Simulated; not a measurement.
# Sb2I3: one candidate structure

Aim: relax Sb2I3 from this start, A-type sesquioxide type (P-3m1, No. 164), and see where it ends.

Computed with an electronic-structure code (DFT PBE, scalar-relativistic, plane waves, PAW, unless a step's input says otherwise).

**1. The starting structure**

It takes space group P-3m1 (No. 164, trigonal). Conventional cell: a = 5.104 Å, b = 5.104 Å, c = 7.941 Å, α = 90.00°, β = 90.00°, γ = 120.00°. Sb (site symmetry 3m) is surrounded by 7 I at 3.07 to 3.53 Å. Around I (site symmetry -3m) lie 6 Sb at 3.53 Å. I (site symmetry 3m) has 4 Sb at 3.07 to 3.18 Å as nearest neighbours.

As a file:

```xyz
5
Lattice="5.1041 0.0000 0.0000 -2.5521 4.4203 0.0000 0.0000 0.0000 7.9412" Properties=species:S:1:pos:R:3 pbc="T T T"
Sb    0.0000    2.9469    1.9456
Sb    2.5521    1.4734    5.9956
I     0.0000    0.0000    0.0000
I     0.0000    2.9469    5.1221
I     2.5521    1.4734    2.8191
```

**2. Probe: one point at the start**

input.yaml reads:

```yaml
crystal:
  lattice:
    - [5.104131812, 0.0, 0.0]
    - [-2.552065906, 4.4203078134, 0.0]
    - [0.0, 0.0, 7.9412000019]
  atoms:
    - { symbol: Sb, position: [0.3333333333, 0.6666666667, 0.245] }
    - { symbol: Sb, position: [0.6666666667, 0.3333333333, 0.755] }
    - { symbol: I, position: [0.0, 0.0, 0.0] }
    - { symbol: I, position: [0.3333333333, 0.6666666667, 0.645] }
    - { symbol: I, position: [0.6666666667, 0.3333333333, 0.355] }
basis:
  ecutwfc: 420
kpoints:
  mp_grid: { grid: [6, 6, 2] }
hamiltonian:
  xc: pbe
scf:
  occupations: { method: gaussian, width: 0.1 }
  lower_state_search: "off"
output:
  forces: true
  stress: true
  eigenvalues: true
```

The run is started by

```sh
$ dft run input.yaml --threads 1 --pin off --max-ram 2560MiB --backend cpu --events-out ev --progress --plain --runs-dir out
```

Output, cut to the lines that bear on the results:

```text
Warning: RAYON_NUM_THREADS=1 ignored (pool sized by the plan → 1); use --threads N
[...]
Pseudopotentials: kind: paw
Pseudopotential: Sb, paw, valence charge 15, recommended cutoff 420 eV (normal), Sb.paw
Pseudopotential: I, paw, valence charge 17, recommended cutoff 420 eV (normal), I.paw
Functional definition: PBE
[...]
Crystal: 5 atoms, lattice volume = 179.168 Å³
Basis set: ecut = 420 eV, 3537 PW (Γ), exchange–correlation on 72×72×108 points (8 copies of the dense FFT grid, shifted against one another)
Bands: 49, of which v1, the nominal top of the filled ones, is band 41 counted from 1 (40 counted from 0)
Symmetry: 12 space group operations
Space group: P-3m1 (ITA 164), of the structure as read, at distance tolerance 5.6e-5 Å
[...]
SCF converged after 7 iterations
Free energy (F): -35506.150978 eV
[...]
E sigma→0 (E₀):  -35506.138704 eV
Entropy (-TS):   -0.024548 eV (-4.910 meV/atom)
Fermi energy:    8.427682 eV
[...]
--- Forces (eV/Å), atoms counted from 1 ---
  atom   1  Sb     0.00000000     0.00000000    -0.68934004
  atom   2  Sb     0.00000000     0.00000000     0.68934004
  atom   3  I      0.00000000    -0.00000000     0.00000000
  atom   4  I      0.00000000     0.00000000     0.46855443
  atom   5  I      0.00000000     0.00000000    -0.46855443
[...]
--- Stress (GPa, compression-positive) ---
        3.031956      -0.000000       0.000000
        0.000000       3.031956      -0.000000
        0.000000       0.000000       3.369811
  P = ⅓ Tr σ = 3.1446 GPa (31.446 kbar)
--- Band table (eV; the first three rows and the last of 14) ---
[...]
```

Wall time 4.8 s (1 thread of Intel Xeon 6975P-C (Granite Rapids), shared host); peak memory 0.47 GiB.

From the probe: pressure 3.1 GPa, largest force 0.69 eV/Å, gap on this mesh none (metal). With stress or forces this large, a rough relaxation on a coarse mesh goes ahead of the careful one.

**3. Coarse relaxation**

input.yaml: that of step 2 with these lines changed.

```diff
@@ -24 +24,6 @@
   eigenvalues: true
+relax:
+  adjacent_minimum: "off"
+  f_tol: 0.04
+  max_steps: 70
+  cell: { stress_tol: 0.4 }
```

The run is started by

```sh
$ dft run input.yaml --threads 1 --pin off --max-ram 2560MiB --backend cpu --events-out ev --progress --plain --runs-dir out
```

Output:

```text
Warning: RAYON_NUM_THREADS=1 ignored (pool sized by the plan → 1); use --threads N
Engine: dft, x86_64-unknown-linux-gnu
[... 4 set-up lines as earlier in the session ...]
  parameter kappa = 0.804
  parameter beta = 0.06672455060314922
  exchange = pbe_x(kappa = kappa, mu = beta*pi^2/3)
  correlation = pbe_c(beta = beta)
Crystal: 5 atoms, lattice volume = 179.168 Å³
Basis set: ecut = 420 eV, 3537 PW (Γ), exchange–correlation on 72×72×108 points (8 copies of the dense FFT grid, shifted against one another)
Bands: 49, of which v1, the nominal top of the filled ones, is band 41 counted from 1 (40 counted from 0)
[... 2 set-up lines as earlier in the session ...]
k-points: 14 of 72
Non-local potential: Sb, projectors of the file, l = 0: 2, l = 1: 2, l = 2: 2, l = 3: 2
Non-local potential: I, projectors of the file, l = 0: 2, l = 1: 2, l = 2: 2, l = 3: 2
PAW form: soft (Blöchl's): semilocal exchange-correlation on the pseudo side does not see the compensation charge
PAW one-centre angular grid: Sb, 590 points (default); XC on 64 Gauss nodes
PAW one-centre angular grid: I, 590 points (default); XC on 64 Gauss nodes
Initial density: superposition of atomic densities (neutral atoms: chi_scale 0, normalization atom), corrected by the library's trained network
Initial wavefunctions: pseudopotential atomic-orbital guess
Functional: x = pbe(κ = 0.804, μ = 0.2195149727645171), c = pbe(β = 0.06672455060314922)
SCF iter   1: F=—  HF=-35506.155059 eV  |F-HF|=—  |Δ(HF+E_count)|=         —  Δρ=2.17e-3  dr2=1.27e-2  ethr=1.77e-3  ⟨swp⟩=11.8  Hψ=3174  notcnv=0
preconditioner: auto → LDOS  [metal: Δε(μ)=0.054 eV  Ē_g=9.000 eV  σ=0.100 eV  W_gap=0.29  n_scr=36 (ndim 8)  ℏωp=15.4 eV  f_vac=0.064  D(μ)=4.69/eV (n_scr^D=34)  β→1.0]
SCF iter   2: F=—  HF=-35506.151199 eV  |F-HF|=—  |Δ(HF+E_count)|=   3.86e-3  Δρ=1.03e-3  dr2=1.59e-3  ethr=1.56e-5  ⟨swp⟩=2.1  Hψ=1418  notcnv=0  defer=17
SCF iter   3: F=—  HF=-35506.151055 eV  |F-HF|=—  |Δ(HF+E_count)|=   1.44e-4  Δρ=4.47e-4  dr2=3.90e-4  ethr=1.96e-6  ⟨swp⟩=2.0  Hψ=1222  notcnv=0  defer=17
SCF iter   4: F=—  HF=-35506.150988 eV  |F-HF|=—  |Δ(HF+E_count)|=   6.73e-5  Δρ=1.35e-4  dr2=3.76e-5  ethr=4.82e-7  ⟨swp⟩=2.0  Hψ=1223  notcnv=0  defer=17
SCF iter   5: F=—  HF=-35506.150978 eV  |F-HF|=—  |Δ(HF+E_count)|=   9.47e-6  Δρ=4.32e-5  dr2=5.02e-6  ethr=4.64e-8  ⟨swp⟩=2.0  Hψ=1225  notcnv=0  defer=17
SCF iter   6: F=—  HF=-35506.150978 eV  |F-HF|=—  |Δ(HF+E_count)|=   1.37e-8  Δρ=1.22e-5  dr2=2.36e-7  ethr=6.19e-9  ⟨swp⟩=2.0  Hψ=1167  notcnv=0  defer=17
SCF iter   7: F=-35506.150978 eV  HF=-35506.150978 eV  |F-HF|=2.81e-8  |Δ(HF+E_count)|=   7.25e-8  Δρ=3.85e-6  dr2=4.40e-8  ethr=1.23e-10  ⟨swp⟩=11.9  Hψ=3209  notcnv=0
SCF 1 converged in 7 iterations: F = -35506.150978 eV  dr2 = 4.40e-8
relax step   1: F+E_penalty+E_count = -35506.15097827 eV  Δ(F+E_penalty+E_count) = +0.000e0 eV  max|allowed force component| = 6.893e-1 eV/Å  Δτ_max = 0.0000 Å  P = +3.145 GPa  Ω = 179.168 Å³  (7 SCF iters, dr2 threshold 1.00e-7 eV, accepted)
Crystal: 5 atoms, lattice volume = 194.702 Å³
Basis set: ecut = 420 eV, 3801 PW (Γ), exchange–correlation on 72×72×108 points (8 copies of the dense FFT grid, shifted against one another)
Initial density: handed on by an earlier stage of this run
Initial wavefunctions: those handed on with the density
iter 1 solved again at ethr=2.21e-4 eV; its pass at ethr=3.10e-3 eV (dr2=1.79e-1 eV) is discarded
SCF iter   1: F=—  HF=-35506.558714 eV  |F-HF|=—  |Δ(HF+E_count)|=         —  Δρ=7.52e-3  dr2=1.77e-1  ethr=2.21e-4  ⟨swp⟩=1.0  Hψ=4171  notcnv=0
preconditioner: auto → LDOS  [metal: Δε(μ)=0.052 eV  Ē_g=8.706 eV  σ=0.100 eV  W_gap=0.29  n_scr=36 (ndim 8)  ℏωp=14.8 eV  f_vac=0.081  D(μ)=5.38/eV (n_scr^D=34)  β→1.0]
SCF iter   2: F=—  HF=-35506.532997 eV  |F-HF|=—  |Δ(HF+E_count)|=   2.57e-2  Δρ=6.47e-3  dr2=8.82e-2  ethr=2.19e-4  ⟨swp⟩=3.0  Hψ=1467  notcnv=0
SCF iter   3: F=—  HF=-35506.503603 eV  |F-HF|=—  |Δ(HF+E_count)|=   2.94e-2  Δρ=1.42e-3  dr2=8.75e-3  ethr=1.09e-4  ⟨swp⟩=2.0  Hψ=1362  notcnv=0  defer=1
SCF iter   4: F=—  HF=-35506.501400 eV  |F-HF|=—  |Δ(HF+E_count)|=   2.20e-3  Δρ=4.68e-4  dr2=9.87e-4  ethr=1.08e-5  ⟨swp⟩=2.9  Hψ=1261  notcnv=0  defer=1
SCF iter   5: F=—  HF=-35506.501157 eV  |F-HF|=—  |Δ(HF+E_count)|=   2.44e-4  Δρ=1.86e-4  dr2=1.07e-4  ethr=1.22e-6  ⟨swp⟩=2.0  Hψ=1210  notcnv=0  defer=1
SCF iter   6: F=—  HF=-35506.501140 eV  |F-HF|=—  |Δ(HF+E_count)|=   1.72e-5  Δρ=7.16e-5  dr2=1.48e-5  ethr=1.32e-7  ⟨swp⟩=2.0  Hψ=1256  notcnv=0  defer=1
SCF iter   7: F=—  HF=-35506.501140 eV  |F-HF|=—  |Δ(HF+E_count)|=   8.46e-8  Δρ=1.44e-5  dr2=5.89e-7  ethr=1.83e-8  ⟨swp⟩=2.0  Hψ=1046  notcnv=0  defer=1
SCF iter   8: F=-35506.501140 eV  HF=-35506.501140 eV  |F-HF|=4.36e-9  |Δ(HF+E_count)|=   2.22e-7  Δρ=5.49e-6  dr2=4.65e-8  ethr=6.17e-10  ⟨swp⟩=8.9  Hψ=2998  notcnv=0
SCF 2 converged in 8 iterations: F = -35506.501140 eV  dr2 = 4.65e-8
relax step   2: F+E_penalty+E_count = -35506.50113980 eV  Δ(F+E_penalty+E_count) = -3.502e-1 eV  max|allowed force component| = 3.893e-1 eV/Å  Δτ_max = 0.1805 Å  P = -0.725 GPa  Ω = 194.702 Å³  energy of the carried Pulay correction = -2.092e-3 eV  (8 SCF iters, dr2 threshold 5.00e-7 eV, accepted)
Crystal: 5 atoms, lattice volume = 192.807 Å³
Basis set: ecut = 420 eV, 3753 PW (Γ), exchange–correlation on 72×72×108 points (8 copies of the dense FFT grid, shifted against one another)
iter 1 solved again at ethr=1.10e-4 eV; its pass at ethr=3.10e-3 eV (dr2=8.93e-2 eV) is discarded
SCF iter   1: F=—  HF=-35506.732051 eV  |F-HF|=—  |Δ(HF+E_count)|=         —  Δρ=6.00e-3  dr2=9.14e-2  ethr=1.10e-4  ⟨swp⟩=1.2  Hψ=3578  notcnv=0
preconditioner: auto → LDOS  [metal: Δε(μ)=0.076 eV  Ē_g=8.715 eV  σ=0.100 eV  W_gap=0.40  n_scr=36 (ndim 8)  ℏωp=14.9 eV  f_vac=0.091  D(μ)=3.65/eV (n_scr^D=22)  β→1.0]
SCF iter   2: F=—  HF=-35506.724263 eV  |F-HF|=—  |Δ(HF+E_count)|=   7.79e-3  Δρ=5.24e-3  dr2=5.80e-2  ethr=1.10e-4  ⟨swp⟩=3.5  Hψ=1515  notcnv=0
SCF iter   3: F=—  HF=-35506.703751 eV  |F-HF|=—  |Δ(HF+E_count)|=   2.05e-2  Δρ=5.86e-4  dr2=9.90e-4  ethr=7.16e-5  ⟨swp⟩=2.0  Hψ=1113  notcnv=0
SCF iter   4: F=—  HF=-35506.703711 eV  |F-HF|=—  |Δ(HF+E_count)|=   3.94e-5  Δρ=1.35e-4  dr2=4.00e-5  ethr=1.22e-6  ⟨swp⟩=2.0  Hψ=1050  notcnv=0
SCF iter   5: F=—  HF=-35506.703728 eV  |F-HF|=—  |Δ(HF+E_count)|=   1.63e-5  Δρ=3.95e-5  dr2=4.11e-6  ethr=4.94e-8  ⟨swp⟩=2.4  Hψ=1204  notcnv=0
SCF iter   6: F=-35506.703728 eV  HF=-35506.703728 eV  |F-HF|=5.49e-8  |Δ(HF+E_count)|=   3.86e-7  Δρ=9.75e-6  dr2=1.98e-7  ethr=6.17e-10  ⟨swp⟩=9.5  Hψ=3226  notcnv=0
SCF 3 converged in 6 iterations: F = -35506.703728 eV  dr2 = 1.98e-7
relax step   3: F+E_penalty+E_count = -35506.70372793 eV  Δ(F+E_penalty+E_count) = -2.026e-1 eV  max|allowed force component| = 3.284e-1 eV/Å  Δτ_max = 0.1971 Å  P = -0.919 GPa  Ω = 192.807 Å³  energy of the carried Pulay correction = -1.846e-3 eV  (6 SCF iters, dr2 threshold 5.00e-7 eV, accepted)
[... 12 lines left out ...]
relax step   4: F+E_penalty+E_count = -35506.86131293 eV  Δ(F+E_penalty+E_count) = -1.576e-1 eV  max|allowed force component| = 6.990e-2 eV/Å  Δτ_max = 0.1956 Å  P = -0.043 GPa  Ω = 187.964 Å³  energy of the carried Pulay correction = -1.206e-3 eV  (7 SCF iters, dr2 threshold 5.00e-7 eV, accepted)
[... 11 lines left out ...]
relax step   5: F+E_penalty+E_count = -35506.93986413 eV  Δ(F+E_penalty+E_count) = -7.855e-2 eV  max|allowed force component| = 6.594e-2 eV/Å  Δτ_max = 0.0316 Å  P = +0.216 GPa  Ω = 190.052 Å³  energy of the carried Pulay correction = -1.484e-3 eV  (6 SCF iters, dr2 threshold 5.00e-7 eV, accepted)
[... 11 lines left out ...]
relax step   6: F+E_penalty+E_count = -35506.97344335 eV  Δ(F+E_penalty+E_count) = -3.358e-2 eV  max|allowed force component| = 2.964e-2 eV/Å  Δτ_max = 0.0836 Å  P = -0.006 GPa  Ω = 197.436 Å³  energy of the carried Pulay correction = -2.443e-3 eV  (6 SCF iters, dr2 threshold 5.00e-7 eV, accepted)
[... 12 lines left out ...]
relax step   7: F+E_penalty+E_count = -35506.97748645 eV  Δ(F+E_penalty+E_count) = -4.043e-3 eV  max|allowed force component| = 1.935e-2 eV/Å  Δτ_max = 0.0297 Å  P = +0.015 GPa  Ω = 199.636 Å³  energy of the carried Pulay correction = -2.721e-3 eV  (7 SCF iters, accepted)
Basis set: ecut = 420 eV, 3949 PW (Γ), exchange–correlation on 72×72×128 points (8 copies of the dense FFT grid, shifted against one another)
Initial wavefunctions: pseudopotential atomic-orbital guess (no wavefunctions were taken with the density)
iter 1 solved again at ethr=7.76e-7 eV; its pass at ethr=3.10e-3 eV (dr2=6.29e-4 eV) is discarded
SCF iter   1: F=—  HF=-35506.951079 eV  |F-HF|=—  |Δ(HF+E_count)|=         —  Δρ=1.19e-3  dr2=8.34e-5  ethr=7.76e-7  ⟨swp⟩=3.1  Hψ=4938  notcnv=0
preconditioner: auto → LDOS  [metal: Δε(μ)=0.057 eV  Ē_g=8.837 eV  σ=0.100 eV  W_gap=0.31  n_scr=36 (ndim 8)  ℏωp=14.6 eV  f_vac=0.144  D(μ)=2.68/eV (n_scr^D=10)  β→1.0]
SCF iter   2: F=—  HF=-35506.988211 eV  |F-HF|=—  |Δ(HF+E_count)|=   3.71e-2  Δρ=5.12e-5  dr2=7.80e-6  ethr=1.03e-7  ⟨swp⟩=3.0  Hψ=1095  notcnv=0
SCF iter   3: F=—  HF=-35506.988229 eV  |F-HF|=—  |Δ(HF+E_count)|=   1.76e-5  Δρ=1.86e-5  dr2=8.32e-7  ethr=9.63e-9  ⟨swp⟩=2.0  Hψ=1203  notcnv=0
SCF iter   4: F=—  HF=-35506.988240 eV  |F-HF|=—  |Δ(HF+E_count)|=   1.07e-5  Δρ=1.08e-5  dr2=3.62e-7  ethr=1.03e-9  ⟨swp⟩=2.1  Hψ=1260  notcnv=0
SCF iter   5: F=—  HF=-35506.988240 eV  |F-HF|=—  |Δ(HF+E_count)|=   2.18e-8  Δρ=2.91e-6  dr2=3.05e-8  ethr=4.47e-10  ⟨swp⟩=2.0  Hψ=1187  notcnv=0
SCF iter   6: F=-35506.988240 eV  HF=-35506.988240 eV  |F-HF|=4.07e-10  |Δ(HF+E_count)|=   3.38e-9  Δρ=3.83e-7  dr2=2.75e-10  ethr=3.95e-12  ⟨swp⟩=7.1  Hψ=3584  notcnv=0
SCF 8 converged in 6 iterations: F = -35506.988240 eV  dr2 = 2.75e-10
relax step   8: F+E_penalty+E_count = -35506.98823962 eV  Δ(F+E_penalty+E_count) = -1.075e-2 eV  max|allowed force component| = 1.984e-2 eV/Å  Δτ_max = 0.0000 Å  P = +0.128 GPa  Ω = 199.636 Å³  stress off target by 2.66e-1 GPa  SCF on the basis re-selected at this cell (its energy is not comparable with the rows above)  (6 SCF iters)
basis re-selected at this cell: Δ(F+E_penalty+E_count) = -1.075e-2 eV, ΔP = +0.113 GPa vs the last step (what re-selecting the basis moved, of the pressure what is left beyond the Pulay correction that the steps carried, after the strain that the cell walked since its last selection, with what the two solves' SCF thresholds leave and, on support functions, any second-order correction that the steps lacked; it is no measure of the basis error at this ecutwfc). The dense FFT grid was sized anew with the basis: this SCF ran on 36×36×64 points, the steps before it on 36×36×54, so part of this shift can come from that change (see relax.cell in the input reference). This SCF's stress stands 2.66e-1 GPa from its target on what of the cell is left free (relax.cell.stress_tol is 4.00e-1 GPa) and its largest allowed force component is 1.98e-2 eV/Å (relax.f_tol is 4.00e-2 eV/Å): within both
SCF converged after 6 iterations
Free energy (F): -35506.988240 eV
Harris-Foulkes:  -35506.988240 eV  (|F-HF|=4.07e-10)
Internal energy: -35506.974790 eV  (E = F + TS)
E sigma→0 (E₀):  -35506.981515 eV
Entropy (-TS):   -0.013450 eV (-2.690 meV/atom)
Fermi energy:    6.987782 eV
--- Per-component energies (eV) ---
  E_band       = -1594.552455
  E_kinetic    = 975.810555
  E_local      = -10499.382208  (includes V_loc(G=0)·N_el)
  E_nonlocal   = 446.022407
  E_hartree    = 5141.430327
  E_xc         = -659.005659
  E_vxc        = -575.144085  (∫ρ·V_xc dr)
  E_paw        = -23591.616026  (= ΣΔE_a)
  E_vpaw       = -2224.718841  (= ΣTr[D̂ρ^β])
  E_aug_tail   = -0.000036  (compensation charges beyond the density's cutoff)
  E_ewald      = -7320.234150
  E_smearing   = -0.013450  (= −TS)
  E_closure    = 0.000000  (closes the sum)
  Σ components = -35506.988240   (vs F -35506.988240, Δ=0.00e0)
--- Forces (eV/Å), atoms counted from 1 ---
  atom   1  Sb     0.00000000     0.00000000     0.01984413
  atom   2  Sb    -0.00000000    -0.00000000    -0.01984413
  atom   3  I      0.00000000     0.00000000     0.00000000
  atom   4  I      0.00000000     0.00000000     0.01701824
  atom   5  I     -0.00000000    -0.00000000    -0.01701824
  max |Σ_I F_I| component: 3.70e-17 eV/Å
--- Stress (GPa, compression-positive) ---
        0.059161       0.000000      -0.000000
        0.000000       0.059161       0.000000
       -0.000000       0.000000       0.265706
  P = ⅓ Tr σ = 0.1280 GPa (1.280 kbar)
--- Band table (eV; the first three rows and the last of 14) ---
  k-point 0: bands = ["-39.4649", "-39.4649", "-39.4045", "-39.4045", "-39.3838", "-38.7893", "-38.7893", "-38.7893", "-38.7893", "-38.7263", "-38.7263", "-38.7262", "-38.7262", "-38.7040", "-38.7039", "-22.8411", "-22.8411", "-22.8409", "-22.8409", "-22.7498", "-22.7498", "-22.7472", "-22.7472", "-22.7198", "-22.7188", "-7.4993", "-6.4602", "-6.2819", "-1.8915", "-1.5335", "2.7168", "2.7168", "3.3226", "3.3226", "3.6462", "3.6462", "3.7386", "3.8160", "4.7988", "5.4694", "6.1001", "6.1001", "6.9503", "7.8795", "7.8795", "10.9446", "10.9446", "11.4871", "12.4879"]
  k-point 1: bands = ["-39.4649", "-39.4649", "-39.4045", "-39.4045", "-39.3838", "-38.7893", "-38.7893", "-38.7893", "-38.7893", "-38.7263", "-38.7263", "-38.7262", "-38.7262", "-38.7039", "-38.7039", "-22.8411", "-22.8411", "-22.8409", "-22.8409", "-22.7498", "-22.7498", "-22.7472", "-22.7472", "-22.7197", "-22.7188", "-7.4827", "-6.5806", "-6.1733", "-1.8931", "-1.5351", "2.7158", "2.7158", "3.3996", "3.4346", "3.4346", "3.5179", "3.5179", "4.3195", "4.7876", "5.3010", "6.1000", "6.1000", "6.8797", "7.9370", "7.9370", "11.1607", "11.1607", "12.3840", "12.6521"]
  k-point 2: bands = ["-39.4649", "-39.4649", "-39.4045", "-39.4045", "-39.3838", "-38.7893", "-38.7893", "-38.7893", "-38.7893", "-38.7263", "-38.7263", "-38.7262", "-38.7262", "-38.7039", "-38.7039", "-22.8413", "-22.8411", "-22.8408", "-22.8407", "-22.7500", "-22.7498", "-22.7473", "-22.7470", "-22.7196", "-22.7187", "-7.3963", "-6.4037", "-6.2749", "-2.0480", "-1.8584", "2.2871", "2.3114", "3.1008", "3.3389", "3.4386", "3.7194", "3.8725", "4.3686", "4.6530", "5.8771", "6.4061", "6.5088", "7.3276", "7.8699", "8.1255", "11.1014", "11.2501", "11.9943", "12.0461"]
  k-point 13: bands = ["-39.4648", "-39.4648", "-39.4045", "-39.4045", "-39.3837", "-38.7893", "-38.7893", "-38.7893", "-38.7893", "-38.7263", "-38.7263", "-38.7263", "-38.7262", "-38.7039", "-38.7039", "-22.8414", "-22.8408", "-22.8408", "-22.8401", "-22.7509", "-22.7488", "-22.7488", "-22.7467", "-22.7188", "-22.7188", "-6.9353", "-6.2306", "-6.2306", "-2.7829", "-2.7829", "1.5782", "2.0256", "2.0256", "2.7883", "3.6331", "3.6331", "4.1873", "4.7166", "4.7166", "7.3571", "7.3571", "7.7077", "8.4541", "8.4541", "8.8188", "11.4981", "12.0467", "12.1709", "12.1709"]
--- Relaxed structure (7 steps of the walk, 7 accepted, 1 SCFs on fresh bases) ---
  F+E_penalty+E_count = -35506.98823962 eV   max|allowed force component| = 1.984e-2 eV/Å   (the final SCF, on the basis selected at the relaxed cell)
  cell:  # Å, volume = 199.6359 Å³
    - [5.03849264939964, -9.299813775787803e-34, 0.0]
    - [-2.51924632469982, 4.363462631161248, 8.053874980296717e-34]
    - [0.0, 1.4468999605534883e-33, 9.080434957980183]
  atoms:
    - { symbol: Sb, position: [0.33333333333333337, 0.6666666666666667, 0.16438309850661756] }
    - { symbol: Sb, position: [0.6666666666666667, 0.33333333333333337, 0.8356169014933826] }
    - { symbol: I, position: [3.7395747254593183e-35, 4.3570041401564636e-36, -1.834946506160125e-18] }
    - { symbol: I, position: [0.33333333333333337, 0.6666666666666667, 0.6886790145497413] }
    - { symbol: I, position: [0.6666666666666667, 0.33333333333333337, 0.31132098545025877] }
```

Run time: 59 s. Hardware: 1 thread of Intel Xeon 6975P-C (Granite Rapids), shared host; peak memory 0.51 GiB.

Step by step:

| step | E - E(step 1) (eV/cell) | largest force component (eV/Å) | pressure (GPa) | volume (Å³) |
| --- | --- | --- | --- | --- |
| 1 | 0.0000 | 0.6893 | 3.14 | 179.17 |
| 2 | -0.3502 | 0.3893 | -0.73 | 194.70 |
| 3 | -0.5528 | 0.3284 | -0.92 | 192.81 |
| 4 | -0.7103 | 0.0699 | -0.04 | 187.96 |
| 5 | -0.7889 | 0.0659 | 0.22 | 190.05 |
| 6 | -0.8225 | 0.0296 | -0.01 | 197.44 |
| 7 | -0.8265 | 0.0193 | 0.01 | 199.64 |
| 8 | -0.8373 | 0.0198 | 0.13 | 199.64 |

Step 1 is the start. Step 8 repeats the geometry before it on a plane-wave basis chosen anew for that cell, so its energy need not be comparable with the rows above.

|  | before | after | change |
| --- | --- | --- | --- |
| a (Å) | 5.104 | 5.038 | -1.3 % |
| b (Å) | 5.104 | 5.038 | -1.3 % |
| c (Å) | 7.941 | 9.080 | +14.3 % |
| volume (Å³/atom) | 35.83 | 39.93 | +11.4 % |
| shortest distance (Å) | 3.074 | 3.200 | +4.1 % |
| space group (0.01 Å) | P-3m1 | P-3m1 | same |

The end holds layers, chains or molecules that no bond joins, and this functional has no dispersion term, so the space between them comes out too large.

The run keeps the 12 symmetry operations of the start, so it could not have lowered the symmetry.

[end of part 1 of 3]
